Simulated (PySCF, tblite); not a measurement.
# C4H14AsNSi: geometry, infrared bands and NMR shifts

Aim: predict the infrared bands and NMR shifts of C4H14AsNSi (`CC(C)[As](C)[SiH2]N`).

Programs: tblite 0.8.0 and PySCF 2.14.0, with density-fitted response routines of our own. Each step states its level of theory. These are calculated values for one molecule in the gas phase, unless marked as measured. Atoms are numbered from 0 throughout.

## (1) The starting structure

21 atoms, charge 0, multiplicity 1; geometry from: force field or distance geometry start.

Bonds of the start (Å): C0–C1 1.53, C1–C2 1.52, C1–As3 2.00, As3–C4 1.96, As3–Si5 2.33, Si5–N6 1.79, C0–H7 1.11, C0–H8 1.11, C0–H9 1.12, C1–H10 1.10, C2–H11 1.11, C2–H12 1.12, C2–H13 1.12, C4–H14 1.11, C4–H15 1.11, C4–H16 1.11, Si5–H17 1.47, Si5–H18 1.46, N6–H19 1.04, N6–H20 1.05.

## (2) Relaxing the molecule with GFN2-xTB

The job: settings as JSON, then the geometry in Å.

```
{"job": {"kind": "relax", "xc": "GFN2-xTB", "basis": "xTB"}, "charge": 0, "multiplicity": 1}
C     -1.513600    -1.798600    -0.203200
C     -1.241000    -0.299400    -0.029200
C     -2.409700     0.373000     0.675700
As     0.416300    -0.056000     1.054400
C      0.573300     1.873100     0.719200
Si     1.864200    -0.601900    -0.681000
N      3.535700    -0.116000    -0.243500
H     -2.443300    -1.935100    -0.792600
H     -0.683700    -2.287900    -0.745400
H     -1.648700    -2.292700     0.788700
H     -1.098100     0.156800    -1.021900
H     -2.256200     1.468100     0.734800
H     -2.557200    -0.023800     1.709500
H     -3.348300     0.206600     0.091800
H      1.603300     2.216300     0.946200
H      0.344800     2.102700    -0.338200
H     -0.129300     2.431400     1.368200
H      1.832700    -2.056800    -0.917400
H      1.459000     0.108400    -1.895300
H      4.150400    -0.381400    -1.038900
H      3.540100     0.930200    -0.182100
```

On the command line:

```sh
> OMP_NUM_THREADS=1 python probes_run.py task.json out
```

This one command runs all jobs of the session in turn.

What it wrote:

```text
step      E/eV     max force
  0    -618.26475    1.656
  1    -618.39004    1.032
  2    -618.44291    0.449
  3    -618.45635    0.479
  4    -618.47907    0.235
  5    -618.48565    0.270
  6    -618.49796    0.324
  7    -618.50686    0.339
  8    -618.51683    0.265
  9    -618.52361    0.277
 10    -618.52900    0.222
 11    -618.53318    0.162
 12    -618.53635    0.127
 13    -618.53850    0.108
 14    -618.54008    0.085
 15    -618.54146    0.102
 16    -618.54258    0.089
 17    -618.54341    0.101
 18    -618.54416    0.105
 19    -618.54492    0.082
 20    -618.54565    0.078
 21    -618.54630    0.069
 22    -618.54695    0.092
 23    -618.54769    0.096
 24    -618.54847    0.087
 25    -618.54909    0.072
 26    -618.54951    0.052
 27    -618.54988    0.056
 28    -618.55030    0.065
 29    -618.55068    0.052
 30    -618.55094    0.028
 31    -618.55109    0.035
 32    -618.55123    0.035
 33    -618.55136    0.033
 34    -618.55147    0.028
 35    -618.55154    0.028
 36    -618.55161    0.027
 37    -618.55170    0.031
 38    -618.55179    0.024
 39    -618.55186    0.020
 40    -618.55193    0.020
 41    -618.55200    0.030
 42    -618.55208    0.026
 43    -618.55216    0.025
 44    -618.55222    0.019
 45    -618.55228    0.020
 46    -618.55236    0.026
 47    -618.55246    0.031
 48    -618.55259    0.034
 49    -618.55273    0.028
 50    -618.55288    0.029
 51    -618.55302    0.029
 52    -618.55315    0.025
 53    -618.55326    0.025
 54    -618.55337    0.027
 55    -618.55348    0.026
 56    -618.55358    0.023
 57    -618.55369    0.027
 58    -618.55379    0.024
 59    -618.55387    0.022
 60    -618.55393    0.015
 61    -618.55397    0.012
 62    -618.55402    0.016
 63    -618.55407    0.019
 64    -618.55411    0.015
 65    -618.55416    0.013
 66    -618.55421    0.013
 67    -618.55426    0.016
 68    -618.55430    0.013
 69    -618.55433    0.013
 70    -618.55435    0.012
 71    -618.55438    0.013
 72    -618.55442    0.018
 73    -618.55447    0.018
 74    -618.55452    0.016
 75    -618.55456    0.016
 76    -618.55460    0.016
 77    -618.55464    0.018
 78    -618.55468    0.017
 79    -618.55472    0.015
 80    -618.55477    0.017
 81    -618.55483    0.025
 82    -618.55490    0.027
 83    -618.55499    0.028
 84    -618.55510    0.028
 85    -618.55519    0.021
 86    -618.55525    0.016
 87    -618.55530    0.014
 88    -618.55534    0.016
 89    -618.55540    0.021
 90    -618.55547    0.020
 91    -618.55553    0.015
 92    -618.55557    0.013
 93    -618.55559    0.013
 94    -618.55562    0.014
 95    -618.55566    0.016
 96    -618.55568    0.009
 97    -618.55569    0.008
```

Along the way: (not every step is listed)

| step | energy from step 0 (eV) | largest force (eV/Å) |
| --- | --- | --- |
| 0 | 0.0000 | 1.6556 |
| 1 | -0.1253 | 1.0324 |
| 2 | -0.1782 | 0.4490 |
| 3 | -0.1916 | 0.4786 |
| 4 | -0.2143 | 0.2347 |
| 5 | -0.2209 | 0.2704 |
| 6 | -0.2332 | 0.3244 |
| 7 | -0.2421 | 0.3394 |
| 8 | -0.2521 | 0.2645 |
| 16 | -0.2778 | 0.0891 |
| 24 | -0.2837 | 0.0872 |
| 32 | -0.2865 | 0.0354 |
| 40 | -0.2872 | 0.0196 |
| 48 | -0.2878 | 0.0343 |
| 56 | -0.2888 | 0.0234 |
| 64 | -0.2894 | 0.0149 |
| 72 | -0.2897 | 0.0176 |
| 80 | -0.2900 | 0.0175 |
| 88 | -0.2906 | 0.0164 |
| 92 | -0.2908 | 0.0125 |
| 93 | -0.2908 | 0.0135 |
| 94 | -0.2909 | 0.0136 |
| 95 | -0.2909 | 0.0164 |
| 96 | -0.2909 | 0.0095 |
| 97 | -0.2909 | 0.0081 |

Close pairs (by a distance rule), those that changed most:

| bond | before (Å) | after (Å) | change (Å) |
| --- | --- | --- | --- |
| Si5–N6 | 1.795 | 1.728 | -0.067 |
| N6–H20 | 1.048 | 1.008 | -0.040 |
| N6–H19 | 1.040 | 1.007 | -0.033 |
| C2–H13 | 1.118 | 1.091 | -0.027 |
| C2–H12 | 1.117 | 1.091 | -0.026 |
| C0–H9 | 1.116 | 1.091 | -0.025 |
| Si5–H18 | 1.464 | 1.486 | +0.023 |
| As3–C4 | 1.964 | 1.983 | +0.019 |

The next job starts from the end point, and lists it.

## (3) Vibrational analysis with GFN2-xTB

The job: settings as JSON, then the geometry in Å.

```
{"job": {"kind": "ir", "xc": "GFN2-xTB", "basis": "xTB"}, "charge": 0, "multiplicity": 1}
C     -1.511842    -1.767855    -0.236205
C     -1.278413    -0.277778    -0.016782
C     -2.443736     0.325452     0.759511
As     0.444257     0.026759     0.968927
C      0.572749     1.974740     0.619141
Si     1.853116    -0.608866    -0.775071
N      3.442599    -0.183070    -0.248945
H     -2.454955    -1.941278    -0.756069
H     -0.708091    -2.203989    -0.829425
H     -1.552646    -2.286550     0.722618
H     -1.215969     0.217349    -0.994555
H     -2.300498     1.396423     0.904268
H     -2.526283    -0.145862     1.739857
H     -3.385426     0.178692     0.229320
H      1.587971     2.321193     0.813519
H      0.313847     2.212829    -0.412635
H     -0.093925     2.529273     1.280601
H      1.954700    -2.054967    -1.013252
H      1.482153    -0.010007    -2.084042
H      4.224877    -0.407338    -0.841469
H      3.586595     0.721794     0.170217
```

What it wrote:

```text
mode    cm-1     km/mol
  1      26.6      1.54
  2      46.9      0.08
  3      94.9      0.13
  4     153.7      0.35
  5     155.8      1.82
  6     167.4      0.33
  7     187.5      0.34
  8     213.8     11.74
  9     216.8      4.31
 10     231.1      0.37
 11     263.2      1.20
 12     277.7      1.47
 13     364.5      0.90
 14     409.6      3.37
 15     439.3     12.47
 16     521.6    180.21
 17     542.6     40.76
 18     558.9     46.03
 19     590.1     78.67
 20     691.0    275.13
 21     794.6     49.31
 22     814.3     61.96
 23     815.8    106.75
 24     837.4    315.37
 25     880.3    161.51
 26     930.2      3.49
 27     937.3      2.70
 28     985.7      0.24
 29    1033.5      0.73
 30    1129.9      0.58
 31    1165.6      7.44
 32    1239.8     20.66
 33    1306.1      1.43
 34    1311.6      1.45
 35    1404.6      3.27
 36    1417.1      1.28
 37    1463.1      0.37
 38    1478.6      2.23
 39    1488.2      0.05
 40    1497.6      2.21
 41    1499.0      1.64
 42    1506.6      3.07
 43    1531.0     42.34
 44    2035.1    401.11
 45    2191.1    326.36
 46    2870.8     55.36
 47    2967.2     41.65
 48    2970.3     32.65
 49    2981.5     13.22
 50    2983.9      1.05
 51    2987.3     20.96
 52    2987.4    112.42
 53    2994.5    101.16
 54    3002.1     25.10
 55    3004.7     38.08
 56    3466.5      1.06
 57    3502.2      5.54
```

Which atoms move in the most intense modes:

| cm⁻¹ | km/mol | atoms |
| --- | --- | --- |
| 522 | 180.2 | H19 43 %, H20 29 %, N6 17 % |
| 691 | 275.1 | H17 40 %, H18 38 % |
| 816 | 106.8 | H17 44 %, H18 34 % |
| 837 | 315.4 | H19 27 %, H20 26 %, H18 14 %, H17 13 % |
| 880 | 161.5 | N6 50 %, Si5 37 % |
| 2035 | 401.1 | H18 96 % |
| 2191 | 326.4 | H17 96 % |
| 2987 | 112.4 | H13 34 %, H9 33 % |

## (4) Nuclear shieldings: PBE0/pcSseg-1

Settings changed since step 3:

```diff
@@ -1,2 +1,2 @@
-{"job": {"kind": "ir", "xc": "GFN2-xTB", "basis": "xTB"}, "charge": 0, "multiplicity": 1}
+{"job": {"kind": "nmr", "xc": "PBE0", "basis": "pcSseg-1"}, "charge": 0, "multiplicity": 1}
 C     -1.511842    -1.767855    -0.236205
```

Method: GIAO PBE0/pcSseg-1 NMR shielding, non-relativistic, gas phase.

What it wrote:

```text
coarse grid: 74192 points
cycle   1  E = -2739.9863965053  dE = -4.699e-01  |g| = 8.606e-01  |ddm| = 4.065e+00
cycle   2  E = -2739.9458246130  dE =  4.057e-02  |g| = 8.446e-01  |ddm| = 1.088e+00
cycle   3  E = -2740.0672873198  dE = -1.215e-01  |g| = 1.538e-01  |ddm| = 7.642e-01
cycle   4  E = -2740.0724991969  dE = -5.212e-03  |g| = 3.638e-02  |ddm| = 1.687e-01
cycle   5  E = -2740.0727415757  dE = -2.424e-04  |g| = 6.722e-03  |ddm| = 2.992e-02
cycle   6  E = -2740.0727517751  dE = -1.020e-05  |g| = 1.554e-03  |ddm| = 7.742e-03
cycle   7  E = -2740.0727524096  dE = -6.344e-07  |g| = 5.303e-04  |ddm| = 2.801e-03
final grid: 156032 points
cycle   8  E = -2740.0727620389  dE = -3.599e-08  |g| = 6.952e-04  |ddm| = 2.241e-03
cycle   9  E = -2740.0727619276  dE =  1.113e-07  |g| = 9.743e-04  |ddm| = 1.664e-03
cycle  10  E = -2740.0727621590  dE = -2.314e-07  |g| = 3.982e-05  |ddm| = 9.376e-04
cycle  11  E = -2740.0727621594  dE = -3.783e-10  |g| = 8.453e-06  |ddm| = 5.822e-05
converged SCF energy = -2740.0727621594

GIAO shielding tensors (ppm)
atom      isotropic    diamagn.    paramagn.     s11        s22        s33       span
  0 C      161.678     248.342     -86.664    144.882    154.262    185.890     41.008
  1 C      152.677     247.822     -95.145    136.970    152.876    168.184     31.214
  2 C      162.411     247.300     -84.889    146.457    154.534    186.242     39.785
  3 As    1584.523    2878.693   -1294.170   1437.693   1511.157   1804.719    367.026
  4 C      179.865     250.434     -70.569    166.252    178.658    194.685     28.434
  5 Si     370.399     880.456    -510.058    330.287    351.734    429.174     98.887
  6 N      265.236     315.861     -50.625    234.722    254.691    306.295     71.573
  7 H       30.432      30.055       0.377     25.892     27.141     38.264     12.372
  8 H       30.483      31.687      -1.204     23.990     30.693     36.764     12.774
  9 H       30.641      31.261      -0.620     26.722     28.791     36.411      9.689
 10 H       29.856      34.299      -4.443     25.997     28.999     34.574      8.577
 11 H       30.273      31.314      -1.041     24.039     30.344     36.436     12.397
 12 H       30.718      30.822      -0.104     26.773     28.838     36.542      9.769
 13 H       30.412      29.601       0.811     25.817     27.145     38.273     12.456
 14 H       30.918      31.249      -0.331     24.834     28.458     39.463     14.629
 15 H       30.677      32.357      -1.680     25.959     27.846     38.226     12.267
 16 H       30.303      30.962      -0.659     24.549     27.884     38.476     13.927
 17 H       26.510      30.225      -3.715     22.373     25.995     31.162      8.789
 18 H       26.365      30.833      -4.467     22.167     25.838     31.090      8.923
 19 H       31.695      28.251       3.444     23.043     26.926     45.115     22.072
 20 H       31.919      32.031      -0.112     22.792     31.680     41.284     18.491
```

Wall time 67 s (1 thread of Arm Neoverse V1, shared host); peak memory 0.97 GiB.

The references, computed at this level on geometries of the same kind, shield at (ppm): ¹H TMS 31.72, ¹³C TMS 186.9, ²⁹Si TMS 349.2, ¹⁵N NH3 267.7, ⁷⁵As AsH3 1989. Their shielding less the atom's gives the shift. The references are single molecules in the gas phase, so shifts against H2O, NH3, PH3, H3PO4 or CFCl3 are not on the usual liquid scales and can be off by tens of ppm. Shifts against hydride references such as AlH4− lie on their own scale. Atoms listed in one row are averaged.

| atoms | environment | σ (ppm) | δ (ppm) |
| --- | --- | --- | --- |
| C1 | sp3 CH bonded to As | 152.7 | 34.2 |
| C0, C2 | methyl carbon | 162.0 | 24.9 |
| C4 | methyl carbon bonded to As | 179.9 | 7.1 |
| H17, H18 | hydrogen on a silicon bonded to As, N | 26.44 | 5.28 |
| H10 | hydrogen on an sp3 CH bonded to As | 29.86 | 1.86 |
| H7, H8, H9, H11, H12, H13 | hydrogen on a methyl carbon | 30.49 | 1.22 |
| H14, H15, H16 | hydrogen on a methyl carbon bonded to As | 30.63 | 1.08 |
| H19, H20 | hydrogen on a nitrogen bonded to Si | 31.81 | -0.09 |
| As3 | arsenic bonded to 2 C, Si | 1585 | 404 |
| Si5 | silicon bonded to As, N, 2 H | 370.4 | -21.2 |
| N6 | nitrogen bonded to Si, 2 H | 265.2 | 2.5 |

Charges from the same density, by scheme (e):

| atoms | Mulliken | IAO | Hirshfeld | ESP fit |
| --- | --- | --- | --- | --- |
| C0, C2 | -0.20 | -0.41 | -0.12 | -0.55 |
| C1 | -0.51 | -0.25 | -0.06 | 0.36 |
| As3 | -0.15 | 0.22 | 0.12 | -0.30 |
| C4 | -0.43 | -0.60 | -0.17 | -0.17 |
| Si5 | 0.69 | 0.67 | 0.28 | 0.74 |
| N6 | -0.63 | -0.83 | -0.33 | -1.05 |

Mayer bond orders: C0–C1 1.01, C1–C2 1.01, C1–As3 0.96, As3–C4 1.02, As3–Si5 0.89, Si5–N6 1.02.

Orbitals, density, ELF and potential are computed afterwards from the orbital file.

Frontier orbitals at PBE0/pcSseg-1, with the share of their density that lies nearest to each atom:

| orbital | energy (eV) | lies on |
| --- | --- | --- |
| HOMO | -6.59 | As3 60 %; Si5 9 %; H18 7 % |
| LUMO | 0.03 | As3 20 %; Si5 13 %; H17, H20 about 8 % each |

ELF in a plane through or near 11 of the atoms.

Values, 10 rows by 14 columns:
```
0.00 0.00 0.00 0.00 0.00 0.00 0.00 0.00 0.00 0.00 0.00 0.00 0.00 0.00
0.00 0.00 0.00 0.00 0.00 0.01 0.04 0.13 0.00 0.00 0.00 0.00 0.00 0.00
0.00 0.00 0.00 0.00 0.49 0.94 0.69 1.00 0.01 0.27 0.01 0.00 0.00 0.00
0.00 0.00 0.00 0.00 0.39 0.99 0.72 0.67 0.11 1.00 0.25 0.00 0.00 0.00
0.00 0.00 0.06 0.94 0.19 0.09 0.61 0.39 0.33 0.31 0.70 0.22 0.00 0.00
0.00 0.00 0.61 0.69 0.85 0.16 0.82 0.70 0.17 0.42 0.48 0.14 0.00 0.00
0.00 0.00 0.94 0.66 0.31 0.20 0.35 0.12 0.25 0.69 0.28 0.00 0.00 0.00
0.00 0.00 0.00 0.00 0.92 1.00 0.33 0.96 0.89 0.50 0.39 0.00 0.00 0.00
0.00 0.00 0.00 0.00 0.37 0.90 0.05 0.05 0.09 0.01 0.00 0.00 0.00 0.00
0.00 0.00 0.00 0.00 0.00 0.00 0.00 0.00 0.00 0.00 0.00 0.00 0.00 0.00
```
The map spans 13.7 Å across and 10.8 Å up, centred on the molecule. Atoms in the plane (x, y in Å): C0 (1.7, -1.6), C1 (1.3, -0.2), C2 (2.5, 0.7), C4 (-0.7, 2.0), Si5 (-1.9, -1.0), H8 (0.8, -2.3), H11 (2.2, 1.8), H14 (-1.7, 2.4), H16 (0.0, 2.8), H17 (-1.8, -2.4), H19 (-4.2, -0.9).

On the surface of density 0.002 e/bohr³ the electrostatic potential runs from -1.30 V near N6 to 1.46 V near H20.

## (5) Summary of results

| quantity | value |
| --- | --- |
| strongest single infrared mode (GFN2-xTB) | 2035 cm⁻¹, 401 km/mol |
| zero-point energy (GFN2-xTB) | 106.6 kcal/mol |
| ¹³C shifts against TMS (PBE0/pcSseg-1, means over atoms taken as alike) | 34.2, 24.9, 7.1 ppm |
| ¹H shifts against TMS (PBE0/pcSseg-1, means over atoms taken as alike) | 5.28, 1.86, 1.22, 1.08, -0.09 ppm |
| ⁷⁵As shifts against AsH3 (PBE0/pcSseg-1) | 404 ppm |
| ²⁹Si shifts against TMS (PBE0/pcSseg-1) | -21.2 ppm |
| ¹⁵N shifts against NH3 (PBE0/pcSseg-1) | 2.5 ppm |
| surface potential, least and greatest | -1.30 V and 1.46 V |

What this shows: The optimisation took 97 steps and gained 0.291 eV; among the close pairs (by a distance rule), Si5–N6 changed most, from 1.795 to 1.728 Å. All 57 modes are real, so the xTB geometry is a minimum. The strongest single mode, at 2035 cm⁻¹, moves mainly H18. Unscaled tight-binding wavenumbers are off by several per cent, some by more. Its intensities can rank the bands wrongly. At PBE0/pcSseg-1: The largest span, 367 ppm, is at As3, where the paramagnetic term is -1294 ppm. Spin-orbit coupling is left out, which matters for shieldings and couplings at and beside the heavy atoms.
